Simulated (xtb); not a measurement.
# CH10Ge2OSi (SMILES [SiH3][CH2][GeH2][O][GeH3]): GFN2-xTB

Wanted: a structure relaxation of CH10Ge2OSi. 

Program for the calculation: xtb 6.7.1.

5 further runs of the same task are left out: 5 set aside as unsound or not needed.

## (1) The system as given

CH10Ge2OSi: 15 atoms, total charge 0, spin state singlet. SMILES: `[SiH3][CH2][GeH2][O][GeH3]`. Geometry: a GFN2-xTB relaxation, a rough one for these elements and not checked as a minimum. This is one conformer, not always the lowest. The run starts from this shape.

Bond lengths: Si1–C2 1.901 Å, C2–Ge3 1.967 Å, Ge3–O4 1.759 Å, O4–Ge5 1.730 Å, Si1–H6 1.468 Å, Si1–H7 1.466 Å, Si1–H8 1.466 Å, C2–H9 1.091 Å, C2–H10 1.089 Å, Ge3–H11 1.519 Å, Ge3–H12 1.508 Å, Ge5–H13 1.504 Å, Ge5–H14 1.501 Å, Ge5–H15 1.496 Å. Some angles: Si1–C2–Ge3 112.4°, C2–Ge3–O4 109.7°, Ge3–O4–Ge5 140.4°, Si1–C2–H9 110.0°, Si1–C2–H10 110.1°, Ge3–C2–H9 108.4°, Ge3–C2–H10 108.7°, C2–Si1–H6 107.4°, C2–Si1–H7 109.1°, C2–Si1–H8 110.8°.

## (2) A structure relaxation at GFN2-xTB

start.xyz reads:

```xyz
15

Si    -1.46921     1.13454     1.12277
C      0.37729     0.72198     1.30945
Ge     0.78822    -1.12753     0.78234
O      0.35487    -1.37288    -0.90438
Ge     0.45190    -0.57256    -2.43546
H     -1.64851     2.53717     1.51855
H     -2.24697     0.26136     2.00655
H     -1.90192     0.96794    -0.26756
H      0.97400     1.39621     0.69329
H      0.69187     0.86877     2.34164
H      2.26172    -1.47861     0.89495
H     -0.03606    -2.19881     1.45063
H     -0.02148     0.84862    -2.29996
H      1.87664    -0.60029    -2.90638
H     -0.45237    -1.38589    -3.30642
```

Launch:

```
$ xtb start.xyz --gfn 2 --opt vtight -c 0 --uhf 0 > run.log 2> xtb.err
```

What it wrote:

```text
* xtb version 6.7.1
   ID    Z sym.   atoms
    1   14 Si     1
    2    6 C      2
    3   32 Ge     3, 5
    4    8 O      4
    5    1 H      6-15

           -------------------------------------------------
          |                Calculation Setup                |
           -------------------------------------------------

          program call               : xtb start.xyz --gfn 2 --opt vtight -c 0 --uhf 0
          coordinate file            : start.xyz
          omp threads                :                     1

           -------------------------------------------------
          |                 G F N 2 - x T B                 |
           -------------------------------------------------

      * Hamiltonian:
        H0-scaling (s, p, d)           1.850000    2.230000    2.230000
        zeta-weighting                 0.500000
      * Dispersion:
        s8                             2.700000
        a1                             0.520000
        a2                             5.000000
        s9                             5.000000
      * Repulsion:
        kExp                           1.500000    1.000000
        rExp                           1.000000
      * Coulomb:
        alpha                          2.000000
        third order                    shell-resolved
        anisotropic                    true
        a3                             3.000000
        a5                             4.000000
        cn-shift                       1.200000
        cn-exp                         4.000000
        max-rad                        5.000000

          ...................................................
          :                      SETUP                      :
          :.................................................:
          :  # basis functions                  48          :
          :  # atomic orbitals                  45          :
          :  # shells                           23          :
          :  # electrons                        32          :
          :  max. iterations                   250          :
          :  Hamiltonian                  GFN2-xTB          :
          :  restarted?                      false          :
          :  GBSA solvation                  false          :
          :  PC potential                    false          :
          :  electronic temp.          300.0000000     K    :
          :  accuracy                    1.0000000          :
          :  -> integral cutoff          0.2500000E+02      :
          :  -> integral neglect         0.1000000E-07      :
          :  -> SCF convergence          0.1000000E-05 Eh   :
          :  -> wf. convergence          0.1000000E-03 e    :
          :  Broyden damping             0.4000000          :
          :  net charge                          0          :
          :  unpaired electrons                  0          :
          ...................................................

 iter      E             dE          RMSdq      gap      omega  full diag
   1    -16.8400491 -0.168400E+02  0.119E+01    5.31       0.0  T
   2    -16.9128264 -0.727773E-01  0.728E+00    5.14       1.0  T
   3    -16.9550804 -0.422540E-01  0.535E+00    5.86       1.0  T
[... 10 lines of this table left out ...]
  14    -17.0330286 -0.499497E-09  0.111E-04    5.81     233.7  T

   *** convergence criteria satisfied after 14 iterations ***

         #    Occupation            Energy/Eh            Energy/eV
      -------------------------------------------------------------
         1        2.0000           -0.7309815             -19.8910
       ...           ...                  ...                  ...
        10        2.0000           -0.4457925             -12.1306
        11        2.0000           -0.4377488             -11.9118
        12        2.0000           -0.4348005             -11.8315
[... 8 lines of this table left out ...]
        21                         -0.1180336              -3.2119
       ...                                ...                  ...
        45                          1.4404406              39.1964
      -------------------------------------------------------------
                  HL-Gap            0.2134283 Eh            5.8077 eV
             Fermi-level           -0.2977208 Eh           -8.1014 eV

 SCC (total)                   0 d,  0 h,  0 min,  0.012 sec
 SCC setup                      ...        0 min,  0.000 sec (  0.771%)
 Dispersion                     ...        0 min,  0.000 sec (  0.548%)
 classical contributions        ...        0 min,  0.000 sec (  0.167%)
 integral evaluation            ...        0 min,  0.002 sec ( 14.206%)
 iterations                     ...        0 min,  0.007 sec ( 53.388%)
 molecular gradient             ...        0 min,  0.004 sec ( 29.854%)
 printout                       ...        0 min,  0.000 sec (  0.974%)

[... 3 lines left out ...]
         :: total energy             -16.914194769373 Eh    ::
[... 67 lines left out ...]
 * total energy  :   -16.9141948 Eh     change       -0.2370015E-10 Eh
[... 53 lines left out ...]
 * total energy  :   -16.9142017 Eh     change       -0.1646215E-05 Eh
[... 53 lines left out ...]
 * total energy  :   -16.9142067 Eh     change       -0.1221222E-05 Eh
[... 49 lines left out ...]
 * total energy  :   -16.9142087 Eh     change       -0.4616087E-06 Eh
[... 51 lines left out ...]
 * total energy  :   -16.9142103 Eh     change       -0.3699477E-06 Eh
[... 50 lines left out ...]
 * total energy  :   -16.9142108 Eh     change       -0.1516411E-06 Eh
[... 49 lines left out ...]
 * total energy  :   -16.9142115 Eh     change       -0.2679670E-06 Eh
[... 61 lines left out ...]
 * total energy  :   -16.9142124 Eh     change       -0.1701005E-06 Eh
[... 50 lines left out ...]
 * total energy  :   -16.9142134 Eh     change       -0.3027451E-06 Eh
[... 48 lines left out ...]
 * total energy  :   -16.9142142 Eh     change       -0.3722263E-06 Eh
[... 55 lines left out ...]
 * total energy  :   -16.9142179 Eh     change       -0.1129767E-05 Eh
[... 51 lines left out ...]
 * total energy  :   -16.9142199 Eh     change       -0.5562634E-06 Eh
[... 48 lines left out ...]
 * total energy  :   -16.9142215 Eh     change       -0.6301857E-06 Eh
[... 49 lines left out ...]
 * total energy  :   -16.9142244 Eh     change       -0.9168076E-06 Eh
[... 59 lines left out ...]
 * total energy  :   -16.9142263 Eh     change       -0.6219660E-06 Eh
[... 51 lines left out ...]
 * total energy  :   -16.9142280 Eh     change       -0.8049754E-06 Eh
[... 49 lines left out ...]
 * total energy  :   -16.9142292 Eh     change       -0.2562204E-06 Eh
[... 50 lines left out ...]
 * total energy  :   -16.9142307 Eh     change       -0.6850796E-06 Eh
[... 50 lines left out ...]
 * total energy  :   -16.9142328 Eh     change       -0.6796808E-06 Eh
[... 48 lines left out ...]
 * total energy  :   -16.9142342 Eh     change       -0.3336580E-06 Eh
[... 49 lines left out ...]
 * total energy  :   -16.9142351 Eh     change       -0.3329768E-06 Eh
[... 48 lines left out ...]
 * total energy  :   -16.9142361 Eh     change       -0.3326510E-06 Eh
[... 58 lines left out ...]
 * total energy  :   -16.9142371 Eh     change       -0.3295894E-06 Eh
[... 44 lines left out ...]
 * total energy  :   -16.9143352 Eh     change       -0.1758792E-04 Eh
[... 53 lines left out ...]
 * total energy  :   -16.9143452 Eh     change       -0.5334306E-05 Eh
[... 54 lines left out ...]
 * total energy  :   -16.9143675 Eh     change       -0.1031449E-04 Eh
[... 54 lines left out ...]
 * total energy  :   -16.9143980 Eh     change       -0.8631533E-05 Eh
[... 52 lines left out ...]
 * total energy  :   -16.9144214 Eh     change       -0.8216006E-05 Eh
[... 61 lines left out ...]
 * total energy  :   -16.9146560 Eh     change       -0.3618767E-03 Eh
[... 50 lines left out ...]
 * total energy  :   -16.9148240 Eh     change       -0.5064543E-04 Eh
[... 52 lines left out ...]
 * total energy  :   -16.9148928 Eh     change       -0.2320121E-04 Eh
[... 52 lines left out ...]
 * total energy  :   -16.9150477 Eh     change       -0.7260283E-04 Eh
[... 50 lines left out ...]
 * total energy  :   -16.9151632 Eh     change       -0.3858525E-04 Eh
[... 52 lines left out ...]
 * total energy  :   -16.9152104 Eh     change       -0.1302469E-04 Eh
[... 52 lines left out ...]
 * total energy  :   -16.9152308 Eh     change       -0.4443818E-05 Eh
[... 55 lines left out ...]
 * total energy  :   -16.9152393 Eh     change       -0.2642829E-05 Eh
[... 54 lines left out ...]
 * total energy  :   -16.9152437 Eh     change       -0.6384527E-06 Eh
[... 51 lines left out ...]
 * total energy  :   -16.9152447 Eh     change       -0.2746650E-06 Eh
[... 48 lines left out ...]
 * total energy  :   -16.9152452 Eh     change       -0.1767832E-06 Eh
[... 48 lines left out ...]
 * total energy  :   -16.9152457 Eh     change       -0.1172585E-06 Eh
[... 47 lines left out ...]
   *** GEOMETRY OPTIMIZATION CONVERGED AFTER 220 ITERATIONS ***
[... 61 lines left out ...]
          |                Final Singlepoint                |
[... 30 lines left out ...]
   *** convergence criteria satisfied after 3 iterations ***
[... 25 lines left out ...]
         :::::::::::::::::::::::::::::::::::::::::::::::::::::
         ::                     SUMMARY                     ::
         :::::::::::::::::::::::::::::::::::::::::::::::::::::
         :: total energy             -16.915245880493 Eh    ::
         :: gradient norm              0.000051429990 Eh/a0 ::
         :: HOMO-LUMO gap              5.757826282925 eV    ::
         ::.................................................::
         :: SCC energy               -17.033638266952 Eh    ::
         :: -> isotropic ES            0.032448739152 Eh    ::
         :: -> anisotropic ES         -0.002324586315 Eh    ::
         :: -> anisotropic XC          0.004353453732 Eh    ::
         :: -> dispersion             -0.011381813363 Eh    ::
         :: repulsion energy           0.118392386458 Eh    ::
         :: add. restraining           0.000000000000 Eh    ::
         :: total charge               0.000000000000 e     ::
         :::::::::::::::::::::::::::::::::::::::::::::::::::::

           -------------------------------------------------
          |                Property Printout                |
           -------------------------------------------------

    * Orbital Energies and Occupations

         #    Occupation            Energy/Eh            Energy/eV
      -------------------------------------------------------------
         1        2.0000           -0.7332906             -19.9539
       ...           ...                  ...                  ...
         4        2.0000           -0.5937151             -16.1558
         5        2.0000           -0.5600618             -15.2401
         6        2.0000           -0.4891881             -13.3115
[... 20 lines of this table left out ...]
        27                         -0.0514047              -1.3988
       ...                                ...                  ...
        45                          1.3467146              36.6460
      -------------------------------------------------------------
                  HL-Gap            0.2115962 Eh            5.7578 eV
             Fermi-level           -0.2991081 Eh           -8.1391 eV

     #   Z          covCN         q      C6AA      α(0)
     1  14 Si       3.696     0.464    98.082    18.969
     2   6 C        3.611    -0.201    25.075     7.230
     3  32 Ge       3.673     0.243   166.937    23.204
[... 11 lines of this table left out ...]
    15   1 H        0.939    -0.008     3.202     2.798

 Mol. C6AA /au·bohr⁶  :       4139.301936
 Mol. C8AA /au·bohr⁸  :     197731.318126
 Mol. α(0) /au        :        109.104462

Wiberg/Mayer (AO) data.
largest (>0.10) Wiberg bond orders for each atom

 ---------------------------------------------------------------------------
     #   Z sym  total        # sym  WBO       # sym  WBO       # sym  WBO
 ---------------------------------------------------------------------------
     1  14 Si   3.596 --     7 H    0.893     6 H    0.892     2 C    0.879
                             8 H    0.877
     2   6 C    3.972 --    10 H    0.966     9 H    0.960     3 Ge   0.902
                             1 Si   0.879
     3  32 Ge   3.646 --     4 O    1.016     2 C    0.902    12 H    0.820
                            11 H    0.813
     4   8 O    2.351 --     5 Ge   1.104     3 Ge   1.016
     5  32 Ge   3.653 --     4 O    1.104    13 H    0.834    14 H    0.833
                            15 H    0.831
     6   1 H    0.988 --     1 Si   0.892
     7   1 H    0.993 --     1 Si   0.893
     8   1 H    0.993 --     1 Si   0.877
[... 6 lines of this table left out ...]
    15   1 H    0.998 --     5 Ge   0.831
 ---------------------------------------------------------------------------

Topologies differ in total number of bonds
Writing topology from bond orders to xtbtopo.mol

molecular dipole:
                 x           y           z       tot (Debye)
 q only:       -0.474       0.749       0.377
   full:       -0.201       0.574       0.388       1.834
molecular quadrupole (traceless):
                xx          xy          yy          xz          yz          zz
 q only:       -0.854       0.278      -2.207       0.872      -1.266       3.061
  q+dip:        1.641       3.262      -1.925       0.521      -0.110       0.284
   full:        0.112       2.574      -3.357       1.610      -1.231       3.246

           -------------------------------------------------
          |                Geometry Summary                 |
           -------------------------------------------------

      molecular mass/u    :      211.4301473
   center of mass at/Å    :        0.1986340      -0.5295685      -0.4096905
  moments of inertia/u·Å² :        0.2761370E+03   0.5691792E+03   0.8044137E+03
rotational constants/cm⁻¹ :        0.6104808E-01   0.2961744E-01   0.2095642E-01

 * 14 selected distances

     #   Z          #   Z                                           value/Å
     1  14 Si       2   6 C                                       1.9000325
     2   6 C        3  32 Ge                                      1.9687933 (max)
     3  32 Ge       4   8 O                                       1.7539087
     4   8 O        5  32 Ge                                      1.7300561
     1  14 Si       6   1 H                                       1.4674977
     1  14 Si       7   1 H                                       1.4672501
     1  14 Si       8   1 H                                       1.4693735
     2   6 C        9   1 H                                       1.0905581
     2   6 C       10   1 H                                       1.0892620 (min)
     3  32 Ge      11   1 H                                       1.5137273
     3  32 Ge      12   1 H                                       1.5145052
     5  32 Ge      13   1 H                                       1.5030169
     5  32 Ge      14   1 H                                       1.5040982
     5  32 Ge      15   1 H                                       1.4971201

 * 6 distinct bonds (by element types)

   Z      Z             #   av. dist./Å        max./Å        min./Å
   1 H    6 C           2     1.0899101     1.0905581     1.0892620
   1 H   14 Si          3     1.4680404     1.4693735     1.4672501
   6 C   14 Si          1     1.9000325     1.9000325     1.9000325
   1 H   32 Ge          5     1.5064935     1.5145052     1.4971201
   6 C   32 Ge          1     1.9687933     1.9687933     1.9687933
   8 O   32 Ge          2     1.7419824     1.7539087     1.7300561

optimized geometry written to: xtbopt.xyz

           -------------------------------------------------
          | TOTAL ENERGY              -16.915245880493 Eh   |
          | GRADIENT NORM               0.000051429990 Eh/α |
          | HOMO-LUMO GAP               5.757826282925 eV   |
           -------------------------------------------------

------------------------------------------------------------------------
------------------------------------------------------------------------
 total:
 * wall-time:     0 d,  0 h,  0 min,  1.916 sec
 *  cpu-time:     0 d,  0 h,  0 min,  1.913 sec
 * ratio c/w:     0.999 speedup
 SCF:
 * wall-time:     0 d,  0 h,  0 min,  0.012 sec
 *  cpu-time:     0 d,  0 h,  0 min,  0.012 sec
 * ratio c/w:     0.999 speedup
 ANC optimizer:
 * wall-time:     0 d,  0 h,  0 min,  1.893 sec
 *  cpu-time:     0 d,  0 h,  0 min,  1.891 sec
 * ratio c/w:     0.999 speedup
```

Standard error:

```text
normal termination of xtb
```

It also wrote xtbopt.xyz:

```text
15
 energy: -16.915245880493 gnorm: 0.000051429990 xtb: 6.7.1
Si          -1.04081274700667        1.46705747555628        0.96085634473818
C            0.55292005884602        0.55560984383929        1.45014325779099
Ge           0.61079081675218       -1.30407363736244        0.80642390960085
O            0.69103742544734       -1.36176575916021       -0.94469784208257
Ge           0.13951417839565       -0.61424872231565       -2.40419562209330
H           -0.99224255191409        2.80688541087652        1.55755646081551
H           -2.20033844821764        0.73573600401694        1.48382056734552
H           -1.13578749248890        1.58572191452137       -0.50063491997844
H            1.42213200964513        1.08349131426059        1.05627965225181
H            0.65304208755860        0.53844871886903        2.53465817558951
H            1.86556692954302       -2.06436113531348        1.17907612990227
H           -0.60466488277660       -2.12331509991823        1.18752300379250
H           -1.35963875725062       -0.50829643216886       -2.38485759602654
H            0.76819762519381        0.74785862194170       -2.51250851776456
H            0.63027374827143       -1.54472851763780       -3.46943300387880
```

Run time: 2 s. Hardware: 1 thread of Intel Xeon at 2.70GHz, shared host.

The path in brief:

```
step  energy from the first frame kept (eV)
   0                                 0.0000
   9                                -0.0004
  18                                -0.0005
  27                                -0.0005
  36                                -0.0007
  45                                -0.0009
  54                                -0.0010
  63                                -0.0011
  72                                -0.0012
  81                                -0.0013
  90                                -0.0014
  99                                -0.0015
 108                                -0.0016
 117                                -0.0017
 126                                -0.0018
 135                                -0.0020
 144                                -0.0022
 153                                -0.0023
 162                                -0.0026
 171                                -0.0039
 180                                -0.0059
 189                                -0.0184
 198                                -0.0273
 207                                -0.0285
 216                                -0.0286
 219                                -0.0286
```

After the run. Bond lengths: Si1–C2 1.900 Å, C2–Ge3 1.969 Å, Ge3–O4 1.754 Å, O4–Ge5 1.730 Å, Si1–H6 1.467 Å, Si1–H7 1.467 Å, Si1–H8 1.469 Å, C2–H9 1.091 Å, C2–H10 1.089 Å, Ge3–H11 1.514 Å, Ge3–H12 1.515 Å, Ge5–H13 1.503 Å, Ge5–H14 1.504 Å, Ge5–H15 1.497 Å. Some angles: Si1–C2–Ge3 113.2°, C2–Ge3–O4 111.0°, Ge3–O4–Ge5 144.4°, Si1–C2–H9 110.1°, Si1–C2–H10 109.9°, Ge3–C2–H9 108.4°, Ge3–C2–H10 107.9°, C2–Si1–H6 107.8°, C2–Si1–H7 109.4°, C2–Si1–H8 110.4°.

## (3) Results

At GFN2-xTB:

| quantity | value |
| --- | --- |
| total energy at the end | -16.91525 Eh |
| dipole moment | 1.83 D |
| HOMO energy | -11.02 eV |
| LUMO energy | -5.26 eV |
| HOMO–LUMO gap | 5.76 eV |
| dispersion energy | -29.88 kJ/mol |
| mean polarisability (D4 model) | 109.1 bohr³ |

What this shows: At the final geometry: Bond lengths: Si1–C2 1.900 Å, C2–Ge3 1.969 Å, Ge3–O4 1.754 Å, O4–Ge5 1.730 Å, Si1–H6 1.467 Å, Si1–H7 1.467 Å, Si1–H8 1.469 Å, C2–H9 1.091 Å, C2–H10 1.089 Å, Ge3–H11 1.514 Å, Ge3–H12 1.515 Å, Ge5–H13 1.503 Å, Ge5–H14 1.504 Å, Ge5–H15 1.497 Å. Some angles: Si1–C2–Ge3 113.2°, C2–Ge3–O4 111.0°, Ge3–O4–Ge5 144.4°, Si1–C2–H9 110.1°, Si1–C2–H10 109.9°, Ge3–C2–H9 108.4°, Ge3–C2–H10 107.9°, C2–Si1–H6 107.8°, C2–Si1–H7 109.4°, C2–Si1–H8 110.4°. The optimisation took 220 steps and changed the energy by -0.029 eV. Mulliken charges run from -0.42 on O4 to +0.46 on Si1.
